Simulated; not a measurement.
**Au: structure and electronic structure**

Aim: relax Au, then solve it with and without frozen cores. The session runs PAW, LAPW and crystal datasets. Its runs: relaxed (PAW); the reference run (LAPW, PAW and crystal datasets).

Computed with an electronic-structure code (DFT r²SCAN, with the methods named in each step, unless a step's input says otherwise).

**1. Starting point**

The structure is cubic, space group Fm-3m (No. 225). Conventional cell: a = 4.078 Å, b = 4.078 Å, c = 4.078 Å, α = 90.00°, β = 90.00°, γ = 90.00°. Au (site symmetry m-3m) has 12 Au at 2.88 Å as nearest neighbours.

As a file:

```cif
data_structure
_symmetry_space_group_name_H-M 'P 1'
_symmetry_Int_Tables_number 1
_cell_length_a 2.8838
_cell_length_b 2.8838
_cell_length_c 2.8838
_cell_angle_alpha 60.000
_cell_angle_beta 60.000
_cell_angle_gamma 60.000
_cell_volume 16.96
loop_
_atom_site_label
_atom_site_type_symbol
_atom_site_fract_x
_atom_site_fract_y
_atom_site_fract_z
_atom_site_occupancy
Au1 Au 0.00000 0.00000 0.00000 1
```

**2. Relaxed, PAW**

input.yaml

```yaml
crystal:
  lattice:
    - [0.0, 2.039125, 2.039125]
    - [2.039125, 0.0, 2.039125]
    - [2.039125, 2.039125, 0.0]
  atoms:
    - { symbol: Au, position: [0.0, 0.0, 0.0] }
kpoints:
  mp_grid: { grid: [21, 21, 21] }
scf:
  occupations: { method: fermi_dirac, width: 0.05 }
hamiltonian:
  xc: r2scan
  pseudopotentials: { kind: paw }
output:
  forces: true
  stress: true
relax:
  f_tol: 0.003
  max_steps: 80
  cell: {}
```

On the command line:

```console
> dft run input.yaml --threads 1 --pin off --max-ram 3072MiB --backend cpu --events-out ev --progress --plain --runs-dir out
```

Further steps of the session: The relaxed cell, LAPW; The relaxed cell, PAW; The relaxed cell, crystal datasets.

**Question.** What will these runs give? Wanted: volume, relaxed; gap.

The runs gave:

| quantity | value |
| --- | --- |
| volume, relaxed (PAW) | 17.534 Å³/atom, Fm-3m |
| gap (LAPW) | none |

**Reading.** Relaxing changes the volume by +3.4 %, to 17.53 Å³/atom. With 43 electrons in the bands of a cell, and no spin, a band must be partly filled: it is a metal at this level. PAW lies less than 0.01 GPa from LAPW in pressure. Spin-orbit coupling is left out; with elements this heavy it shifts bands and gaps by tenths of an eV or more.

Timing: 4 timed runs behind this took 7.3 to 46 s of wall time each, on one thread of Arm Neoverse V2. The hosts were shared, so the times are rough. The program was a development build.
